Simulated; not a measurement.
# N₂ on a two-dimensional sheet of HfS₂ of the 1H type: an adsorbate moved over the surface, part 3 of 3

How does the energy of N₂ on a two-dimensional sheet of HfS₂ of the 1H type (3 atoms of substrate and one adsorbate in a 1 × 1 cell) change over two coordinates at once? A grid of runs gives the map.

DFT PBE+D3(BJ), scalar-relativistic, plane waves, PAW.

## (9) Point (1/6, 2/6) of the map's two axes

The input, input.yaml:

```yaml
crystal:
  lattice:
    - [3.5128934841, 0.0, 0.0]
    - [-1.756446742, 3.042254998, 0.0]
    - [0.0, 0.0, 19.7400027782]
  atoms:
    - { symbol: Hf, position: [0.0, 0.0, 0.2821682171] }
    - { symbol: S, position: [0.3333333333, 0.6666666667, 0.3617022175] }
    - { symbol: S, position: [0.3333333333, 0.6666666667, 0.2026342167] }
    - { symbol: "N", position: [0.5, 1.0, 0.4873354318] }
    - { symbol: "N", position: [0.5, 1.0, 0.5430598414] }
basis:
  ecutwfc: 420
kpoints:
  mp_grid: { grid: [9, 9, 1] }
hamiltonian:
  xc: pbe
  pseudopotentials: { kind: paw, paw: { folder: soft_1 } }
  dispersion: d3bj
scf:
  occupations: { method: gaussian, width: 0.05 }
output:
  forces: true
  eigenvalues: true
relax:
  adjacent_minimum: "off"
  f_tol: 0.025
  max_steps: 30
  constraints: [{ sites: [0, 2] }, { sites: [3, 4], fix: xy }]
efield:
  axis: 3
  dipole_correction: true
  ramp_width: 0.04
```

The run is started by

```console
> dft run input.yaml --threads 1 --pin off --max-ram 3072MiB --backend cpu --events-out ev --progress --plain --runs-dir out
```

Log, cut to the lines that bear on the results:

```text
[...]
relax step   9: F+E_penalty+E_count = -18299.24972647 eV  Δ(F+E_penalty+E_count) = -1.115e-4 eV  max|allowed force component| = 1.700e-2 eV/Å  Δτ_max = 0.0296 Å  (8 SCF iters, accepted)
SCF converged after 8 iterations
Free energy (F): -18299.249726 eV
[...]
E sigma→0 (E₀):  -18299.249726 eV
Fermi energy:    -0.562882 eV
Dipole field:    D = 0.002977 V/Å  (p = 0.003471 e·Å, saw-weighted, corrected)
[...]
  F+E_penalty+E_count = -18299.24972647 eV   max|allowed force component| = 1.700e-2 eV/Å
  atoms:
    - { symbol: Hf, position: [1.11022302468978e-17, 0.0, 0.28216821709999995] }
    - { symbol: S, position: [0.3319489984425141, 0.6638979968850282, 0.36162509715005287] }
    - { symbol: S, position: [0.33333333335, 0.6666666667, 0.2026342167] }
    - { symbol: N, position: [0.5000000000000001, 1.0, 0.534765829254845] }
    - { symbol: N, position: [0.5000000000000001, 1.0, 0.590586884709487] }
```

Run time: 1.8 min. Hardware: 1 thread of Intel Xeon Platinum 8124M at 3.00GHz (Skylake/Cascade Lake), shared host; peak memory 0.52 GiB.

Over 9 steps the energy fell by 0.238 eV, and no atom moved more than 0.94 Å.

Read from this run: gap on the mesh 1.07 eV; ionisation potential 6.83 eV (top face), 6.89 eV (bottom face); electron affinity 5.77 eV (top face), 5.83 eV (bottom face).

## (10) Point (2/6, 1/6) of the map's two axes

input.yaml, as its differences from that of step 9:

```diff
@@ -9,4 +9,4 @@
     - { symbol: S, position: [0.3333333333, 0.6666666667, 0.2026342167] }
-    - { symbol: "N", position: [0.5, 1.0, 0.4873354318] }
-    - { symbol: "N", position: [0.5, 1.0, 0.5430598414] }
+    - { symbol: "N", position: [0.6666666667, 0.8333333333, 0.4873354318] }
+    - { symbol: "N", position: [0.6666666667, 0.8333333333, 0.5430598414] }
 basis:
```

The run is started by

```console
> dft run input.yaml --threads 1 --pin off --max-ram 3072MiB --backend cpu --events-out ev --progress --plain --runs-dir out
```

Log, cut to the lines that bear on the results:

```text
[...]
relax step   9: F+E_penalty+E_count = -18299.24979794 eV  Δ(F+E_penalty+E_count) = -9.551e-5 eV  max|allowed force component| = 1.822e-2 eV/Å  Δτ_max = 0.0252 Å  (7 SCF iters, accepted)
SCF converged after 7 iterations
Free energy (F): -18299.249798 eV
[...]
E sigma→0 (E₀):  -18299.249798 eV
Fermi energy:    -0.563378 eV
Dipole field:    D = 0.002754 V/Å  (p = 0.003211 e·Å, saw-weighted, corrected)
[...]
  F+E_penalty+E_count = -18299.24979794 eV   max|allowed force component| = 1.822e-2 eV/Å
  atoms:
    - { symbol: Hf, position: [0.0, 0.0, 0.28216821709999995] }
    - { symbol: S, position: [0.33047118771139006, 0.6652355938556949, 0.36162060260751044] }
    - { symbol: S, position: [0.3333333332999999, 0.6666666666499999, 0.20263421669999998] }
    - { symbol: N, position: [0.6666666667, 0.8333333333499999, 0.5348903316252769] }
    - { symbol: N, position: [0.6666666667, 0.8333333333499999, 0.5907110614548245] }
```

It took 1.9 min on 1 thread of Intel Xeon Platinum 8124M at 3.00GHz (Skylake/Cascade Lake), shared host; peak memory 0.52 GiB.

Over 9 steps the energy fell by 0.244 eV, and no atom moved more than 0.94 Å.

Read from this run: gap on the mesh 1.07 eV; ionisation potential 6.84 eV (top face), 6.89 eV (bottom face); electron affinity 5.77 eV (top face), 5.82 eV (bottom face).

## (11) Changing settings: ecutwfc 300 eV, xc_grid 1, lower_state_search light

The input, input.yaml:

```yaml
crystal:
  lattice:
    - [3.5128934841, 0.0, 0.0]
    - [-1.756446742, 3.042254998, 0.0]
    - [0.0, 0.0, 19.7400027782]
  atoms:
    - { symbol: Hf, position: [0.0, 0.0, 0.2821682171] }
    - { symbol: S, position: [0.3304711877, 0.6652355939, 0.3616206026] }
    - { symbol: S, position: [0.3333333333, 0.6666666666, 0.2026342167] }
    - { symbol: "N", position: [0.6666666667, 0.8333333333, 0.5348903316] }
    - { symbol: "N", position: [0.6666666667, 0.8333333333, 0.5907110615] }
basis:
  ecutwfc: "300 eV"
  xc_grid: 1
kpoints:
  mp_grid: { grid: [9, 9, 1] }
hamiltonian:
  xc: pbe
  pseudopotentials: { kind: paw, paw: { folder: soft_1 } }
  dispersion: d3bj
scf:
  occupations: { method: gaussian, width: 0.05 }
  lower_state_search: light
output:
  forces: true
  eigenvalues: true
efield:
  axis: 3
  dipole_correction: true
  ramp_width: 0.04
```

The run is started by

```console
> dft run input.yaml --threads 1 --pin off --max-ram 3072MiB --backend cpu --events-out ev --progress --plain --runs-dir out
```

Log, cut to the lines that bear on the results:

```text
Warning: basis.ecutwfc = 300 eV is below the records' recommended 420 eV, and the density's cutoff is lower with it unless basis.ecutrho_ratio is high enough to keep the records' density cutoff: compare with a run at a higher cutoff
Warning: RAYON_NUM_THREADS=1 ignored (pool sized by the plan → 1); use --threads N
[...]
[... 3 set-up lines as earlier in the session ...]
[...]
Fermi energy:    -0.566922 eV
Dipole field:    D = 0.002696 V/Å  (p = 0.003143 e·Å, saw-weighted, corrected)
Work function:   Φ+ = 6.3108 eV   Φ− = 6.3641 eV
Levels:          The Fermi level and band energies are counted from a zero that moves with the ramp; work functions are not
[...]
--- Forces (eV/Å), atoms counted from 1 ---
  atom   1  Hf    -0.03702534    -0.02137659    -0.00187643
  atom   2  S      0.00142142     0.00082066     0.03141160
  atom   3  S      0.01684623     0.00972617    -0.02857063
  atom   4  N      0.02747688     0.01586379     0.26338850
  atom   5  N     -0.00841069    -0.00485591    -0.26292662
[...]
--- Band table (eV; the first three rows and the last of 25) ---
[...]
```

Wall time 10 s (1 thread of Intel Xeon Platinum 8124M at 3.00GHz (Skylake/Cascade Lake), shared host); peak memory 0.41 GiB.

| run | ending | energy change | gap (eV) | force (eV/Å) | cycles | time |
| --- | --- | --- | --- | --- | --- | --- |
| step 10 | converged | 0 | 1.07 | 0.04 | - | 1.9 min |
| variant | converged | +104.9 meV/atom | 1.07 | 0.27 | 11 | 10 s |

The log warns that the cutoff is under what these potentials recommend, so the shift holds truncation error.

## (12) Point (3/6, 2/6) of the map's two axes

input.yaml, as its differences from that of step 10:

```diff
@@ -9,4 +9,4 @@
     - { symbol: S, position: [0.3333333333, 0.6666666667, 0.2026342167] }
-    - { symbol: "N", position: [0.6666666667, 0.8333333333, 0.4873354318] }
-    - { symbol: "N", position: [0.6666666667, 0.8333333333, 0.5430598414] }
+    - { symbol: "N", position: [0.8333333333, 1.0, 0.4640324969] }
+    - { symbol: "N", position: [0.8333333333, 1.0, 0.5197569065] }
 basis:
```

The run is started by

```console
> dft run input.yaml --threads 1 --pin off --max-ram 3072MiB --backend cpu --events-out ev --progress --plain --runs-dir out
```

Log:

```text
Warning: RAYON_NUM_THREADS=1 ignored (pool sized by the plan → 1); use --threads N
[... 10 set-up lines as earlier in the session ...]
Crystal: 5 atoms, lattice volume = 210.964 Å³
Basis set: ecut = 420 eV, 4115 PW (Γ), exchange–correlation on 48×48×270 points (8 copies of the dense FFT grid, shifted against one another)
Bands: 29, of which v1, the nominal top of the filled ones, is band 24 counted from 1 (23 counted from 0)
Symmetry: 1 space group operations
Space group: P1 (ITA 1), of the structure as read, at distance tolerance 6.0e-5 Å
k-points: 41 of 81 (time reversal used)
[... 10 set-up lines as earlier in the session ...]
SCF iter   1: F=—  HF=-18300.565823 eV  |F-HF|=—  |Δ(HF+E_count)|=         —  Δρ=5.26e-2  dr2=5.43e0  ethr=3.10e-3  p=0.000 e·Å  D=5.62e-6 V/Å  ΔV_dip=-0.00 eV  dr2_dipole=2.11e-3  V_vac-E_F(+/−)=7.04/7.04 eV  ⟨swp⟩=9.7  Hψ=6531  notcnv=0
efield: sawtooth ramp at fractional position 0.8412 (placed from the atoms, in the widest stretch of the axis that holds none; the zero of the levels goes with the place), width 0.0400; the density the first Hamiltonian is built on has a dipole p = 0.000 e·Å; the dipole correction subtracts the counter field D = 5.62e-6 V/Å, which shifts the + side's vacuum level by -0.00 eV against the − side's; the planar-averaged density in the ramp window peaks in size at 4.4e-6 e/Å³
preconditioner: auto → Resta (q_TF=auto, 2.132 Å⁻¹)  ε∞=2.9  [insulator: Δε(μ)=1.733 eV  Ē_g=11.722 eV  σ=0.050 eV  W_gap=1.00  n_scr=30 (ndim 8)  ℏωp=16.2 eV  f_vac=0.543  D(μ)=0.00/eV (n_scr^D=0)  ε∞_Penn≈2.9  vacuum switching on, ρ_ref=1.0e-2 e/Å³]
SCF iter   2: F=—  HF=-18299.062374 eV  |F-HF|=—  |Δ(HF+E_count)|=    1.50e0  Δρ=2.25e-2  dr2=8.05e-1  ethr=3.10e-3  p=-0.015 e·Å  D=-1.27e-2 V/Å  ΔV_dip=0.25 eV  dr2_dipole=3.38e-3  V_vac-E_F(+/−)=7.12/6.87 eV  ⟨swp⟩=3.0  Hψ=2665  notcnv=0  defer=41
SCF iter   3: F=—  HF=-18298.890457 eV  |F-HF|=—  |Δ(HF+E_count)|=   1.72e-1  Δρ=9.76e-3  dr2=1.63e-1  ethr=1.68e-3  p=0.000 e·Å  D=2.54e-4 V/Å  ΔV_dip=-0.01 eV  dr2_dipole=3.35e-3  V_vac-E_F(+/−)=6.44/6.45 eV  ⟨swp⟩=2.8  Hψ=2579  notcnv=0  defer=41
SCF iter   4: F=—  HF=-18298.861394 eV  |F-HF|=—  |Δ(HF+E_count)|=   2.91e-2  Δρ=3.36e-3  dr2=3.14e-2  ethr=3.39e-4  p=-0.018 e·Å  D=-1.58e-2 V/Å  ΔV_dip=0.31 eV  dr2_dipole=6.69e-3  V_vac-E_F(+/−)=6.58/6.27 eV  ⟨swp⟩=3.7  Hψ=2365  notcnv=0  defer=41
SCF iter   5: F=—  HF=-18298.862111 eV  |F-HF|=—  |Δ(HF+E_count)|=   7.16e-4  Δρ=1.92e-3  dr2=3.25e-2  ethr=6.55e-5  p=0.005 e·Å  D=4.13e-3 V/Å  ΔV_dip=-0.08 eV  dr2_dipole=1.13e-2  V_vac-E_F(+/−)=6.32/6.40 eV  ⟨swp⟩=4.0  Hψ=2511  notcnv=0  defer=41
SCF iter   6: F=—  HF=-18298.858655 eV  |F-HF|=—  |Δ(HF+E_count)|=   3.46e-3  Δρ=6.03e-4  dr2=1.11e-3  ethr=6.55e-5  p=-0.008 e·Å  D=-6.52e-3 V/Å  ΔV_dip=0.13 eV  dr2_dipole=2.39e-4  V_vac-E_F(+/−)=6.42/6.29 eV  ⟨swp⟩=2.4  Hψ=1528  notcnv=0  defer=41
SCF iter   7: F=—  HF=-18298.858598 eV  |F-HF|=—  |Δ(HF+E_count)|=   5.77e-5  Δρ=2.43e-4  dr2=1.41e-4  ethr=2.32e-6  p=-0.010 e·Å  D=-8.44e-3 V/Å  ΔV_dip=0.17 eV  dr2_dipole=1.55e-5  V_vac-E_F(+/−)=6.44/6.27 eV  ⟨swp⟩=2.1  Hψ=1932  notcnv=0  defer=41
SCF iter   8: F=—  HF=-18298.858669 eV  |F-HF|=—  |Δ(HF+E_count)|=   7.16e-5  Δρ=1.91e-4  dr2=9.89e-5  ethr=2.95e-7  p=-0.011 e·Å  D=-9.17e-3 V/Å  ΔV_dip=0.18 eV  dr2_dipole=1.38e-6  V_vac-E_F(+/−)=6.44/6.26 eV  ⟨swp⟩=2.0  Hψ=1968  notcnv=0  defer=41
SCF iter   9: F=-18298.858662 eV  HF=-18298.858662 eV  |F-HF|=6.53e-8  |Δ(HF+E_count)|=   6.84e-6  Δρ=4.04e-5  dr2=3.99e-6  ethr=3.26e-8  p=-0.011 e·Å  D=-9.54e-3 V/Å  ΔV_dip=0.19 eV  dr2_dipole=5.80e-8  V_vac-E_F(+/−)=6.45/6.26 eV  ⟨swp⟩=12.9  Hψ=7097  notcnv=0
SCF 1 converged in 9 iterations: F = -18298.858662 eV  dr2 = 3.99e-6
relax step   1: F+E_penalty+E_count = -18298.85866242 eV  Δ(F+E_penalty+E_count) = +0.000e0 eV  max|allowed force component| = 1.060e0 eV/Å  Δτ_max = 0.0000 Å  (9 SCF iters, dr2 threshold 1.56e-5 eV, accepted)
[... from here on, the SCF cycles and remarks between the steps are left out ...]
relax step   2: F+E_penalty+E_count = -18299.05798874 eV  Δ(F+E_penalty+E_count) = -1.993e-1 eV  max|allowed force component| = 6.153e-1 eV/Å  Δτ_max = 0.1949 Å  (7 SCF iters, dr2 threshold 7.02e-5 eV, accepted)
relax step   3: F+E_penalty+E_count = -18299.16388174 eV  Δ(F+E_penalty+E_count) = -1.059e-1 eV  max|allowed force component| = 2.507e-1 eV/Å  Δτ_max = 0.1952 Å  (7 SCF iters, dr2 threshold 2.37e-5 eV, accepted)
relax step   4: F+E_penalty+E_count = -18299.21692771 eV  Δ(F+E_penalty+E_count) = -5.305e-2 eV  max|allowed force component| = 1.551e-1 eV/Å  Δτ_max = 0.1944 Å  (7 SCF iters, dr2 threshold 1.04e-5 eV, accepted)
relax step   5: F+E_penalty+E_count = -18299.24697830 eV  Δ(F+E_penalty+E_count) = -3.005e-2 eV  max|allowed force component| = 1.118e-1 eV/Å  Δτ_max = 0.1950 Å  (9 SCF iters, dr2 threshold 4.00e-6 eV, accepted)
relax step   6: F+E_penalty+E_count = -18299.26105979 eV  Δ(F+E_penalty+E_count) = -1.408e-2 eV  max|allowed force component| = 4.966e-2 eV/Å  Δτ_max = 0.2000 Å  (8 SCF iters, dr2 threshold 4.78e-6 eV, accepted)
relax step   7: F+E_penalty+E_count = -18299.26305241 eV  Δ(F+E_penalty+E_count) = -1.993e-3 eV  max|allowed force component| = 2.576e-2 eV/Å  Δτ_max = 0.0878 Å  (11 SCF iters, accepted)
relax step   8: F+E_penalty+E_count = -18299.26335705 eV  Δ(F+E_penalty+E_count) = -3.046e-4 eV  max|allowed force component| = 9.693e-3 eV/Å  Δτ_max = 0.0326 Å  (8 SCF iters, accepted)
relax step   9: F+E_penalty+E_count = -18299.26344038 eV  Δ(F+E_penalty+E_count) = -8.334e-5 eV  max|allowed force component| = 7.721e-3 eV/Å  Δτ_max = 0.0307 Å  (9 SCF iters, accepted)
SCF converged after 9 iterations
Free energy (F): -18299.263440 eV
Harris-Foulkes:  -18299.263440 eV  (|F-HF|=9.71e-10)
Internal energy: -18299.263440 eV  (E = F + TS)
E sigma→0 (E₀):  -18299.263440 eV
Fermi energy:    -0.579751 eV
Dipole field:    D = 0.000400 V/Å  (p = 0.000466 e·Å, saw-weighted, corrected)
Work function:   Φ+ = 6.3454 eV   Φ− = 6.3532 eV
Levels:          The Fermi level and band energies are counted from a zero that moves with the ramp; work functions are not
--- Per-component energies (eV) ---
  E_band       = -672.347647
  E_kinetic    = 863.317110
  E_local      = -34308.272587  (includes V_loc(G=0)·N_el)
  E_nonlocal   = 204.029851
  E_hartree    = 16625.284362
  E_xc         = -557.476167
  E_vxc        = -562.707933  (∫ρ·V_xc dr)
  E_paw        = -9170.759292  (= ΣΔE_a)
  E_vpaw       = -119.291700  (= ΣTr[D̂ρ^β])
  E_aug_tail   = 0.001699  (compensation charges beyond the density's cutoff)
  E_efield     = 0.000000  (sawtooth field / dipole correction)
  E_vefield    = 0.008878  (∫n·V_field dr)
  E_ewald      = 8045.487914
  E_disp       = -0.876330  (pairwise vdW)
  E_smearing   = -0.000000  (= −TS)
  E_closure    = 0.000000  (closes the sum)
  Σ components = -18299.263440   (vs F -18299.263440, Δ=0.00e0)
--- Forces (eV/Å), atoms counted from 1 ---
  atom   1  Hf    -0.03434195    -0.02174622     0.00686330
  atom   2  S     -0.00173219    -0.00088850    -0.00533534
  atom   3  S      0.01537887     0.00991296    -0.00176769
  atom   4  N      0.02860881     0.01733645    -0.00745334
  atom   5  N     -0.00791369    -0.00461464     0.00772132
  max |Σ_I F_I| component: 2.82e-5 eV/Å
--- Band table (eV; the first three rows and the last of 41) ---
  k-point 0: bands = ["-62.6275", "-31.2262", "-31.1957", "-31.1932", "-22.9308", "-13.7877", "-12.6635", "-12.5611", "-12.5610", "-12.5356", "-12.5355", "-12.5175", "-12.5167", "-12.1990", "-8.4179", "-5.8957", "-5.8949", "-5.4542", "-5.0471", "-2.5367", "-2.5305", "-1.5179", "-1.4904", "-1.4064", "1.6675", "3.2212", "3.2264", "3.2477", "3.2642"]
[... 3 lines left out ...]
--- Relaxed structure (9 steps of the walk, 9 accepted, 0 SCFs on fresh bases) ---
  F+E_penalty+E_count = -18299.26344038 eV   max|allowed force component| = 7.721e-3 eV/Å
  atoms:
    - { symbol: Hf, position: [0.0, 0.0, 0.28216821709999995] }
    - { symbol: S, position: [0.3305969831677575, 0.6651980055013522, 0.3616382333309878] }
    - { symbol: S, position: [0.3333333332999999, 0.6666666667, 0.2026342167] }
    - { symbol: N, position: [0.8333333332999999, 1.0, 0.5210975405880276] }
    - { symbol: N, position: [0.8333333332999999, 1.0, 0.5769246678566632] }
```

It took 3.3 min on 1 thread of Intel Xeon Platinum 8124M at 3.00GHz (Skylake/Cascade Lake), shared host; peak memory 0.58 GiB.

The steps of the relaxation:

```csv
step,E - E(step 1) (eV/cell),largest force component (eV/Å)
1,0.0000,1.0597
2,-0.1993,0.6153
3,-0.3052,0.2507
4,-0.3583,0.1551
5,-0.3883,0.1118
6,-0.4024,0.0497
7,-0.4044,0.0258
8,-0.4047,0.0097
9,-0.4048,0.0077
```

Step 1 is the start.

This gives gap on the mesh 1.07 eV; ionisation potential 6.88 eV; electron affinity 5.81 eV.

## (13) All points together

10 points were computed, 26 more follow by symmetry. Energies in meV, from the lowest computed point:

```
position of N4 along the second surface vector, from above S2 ↓, position of N4 along the first surface vector, from above S2 →   0/6   1/6   2/6  3/6   4/6   5/6
                                                                                                                            5/6  29.3  22.4   8.6  8.6  22.4  29.3
                                                                                                                            4/6  18.9   8.6   0.0  8.6  18.9  22.3
                                                                                                                            3/6   8.4   8.6   8.6  8.4   8.7   8.7
                                                                                                                            2/6  18.9  22.4  18.9  8.7   0.8   8.7
                                                                                                                            1/6  29.3  29.3  22.3  8.7   8.7  22.3
                                                                                                                            0/6  32.4  29.3  18.9  8.4  18.9  29.3
```

The height above the surface (Å) at each point:

| position of N4 along the second surface vector, from above S2 ↓, position of N4 along the first surface vector, from above S2 → | 0/6 | 1/6 | 2/6 | 3/6 | 4/6 | 5/6 |
| --- | --- | --- | --- | --- | --- | --- |
| 5/6 | 3.58 | 3.42 | 3.12 | 3.12 | 3.42 | 3.58 |
| 4/6 | 3.34 | 3.12 | 2.97 | 3.12 | 3.34 | 3.42 |
| 3/6 | 3.11 | 3.12 | 3.12 | 3.11 | 3.15 | 3.15 |
| 2/6 | 3.34 | 3.42 | 3.34 | 3.15 | 3.00 | 3.15 |
| 1/6 | 3.58 | 3.58 | 3.42 | 3.15 | 3.15 | 3.42 |
| 0/6 | 3.67 | 3.58 | 3.34 | 3.11 | 3.34 | 3.58 |

Energy (meV) at eleven even steps along the easiest path on the interpolated surface, from (2/6, 4/6) of the map's two axes: 0.0, 0.9, 3.2, 5.9, 7.8, 8.4, 8.1, 6.6, 4.4, 2.0, 0.8.

## (14) What came out

The summary covers parts 1 to 3.

| quantity | value |
| --- | --- |
| lowest point | a threefold hollow, (2/6, 4/6) of the map's two axes |
| highest computed point | (0/6, 0/6) of the map's two axes, 32.4 meV above the lowest |
| height above the surface (Å) | 2.97 at (2/6, 4/6) of the map's two axes to 3.67 at (0/6, 0/6) of the map's two axes; 2.97 at the lowest point |
| time for all points | 22 min on 1 thread, shared host |
| step 5, run with ecutwfc 800 eV, dispersion d4 (against step 4) | +24.3 meV/atom |
| step 11, run with ecutwfc 300 eV, xc_grid 1, lower_state_search light (against step 10) | +104.9 meV/atom; the largest force goes from 0.04 to 0.27 eV/Å |

**Reading.** The lowest computed point is at a threefold hollow, (2/6, 4/6) of the map's two axes. A higher local minimum lies near a threefold hollow over a second-layer Hf atom, (4/6, 2/6) of the map's two axes (0.8 meV above the lowest at that grid point). The highest computed point, the top site over a surface S atom, (0/6, 0/6) of the map's two axes, lies 32.4 meV above the lowest. On the interpolated surface the easiest way out of the lowest well to the well at a threefold hollow over a second-layer Hf atom, (4/6, 2/6) of the map's two axes passes a barrier of about 8.4 meV. These runs have no spin-orbit coupling; with Hf it would split and shift bands.
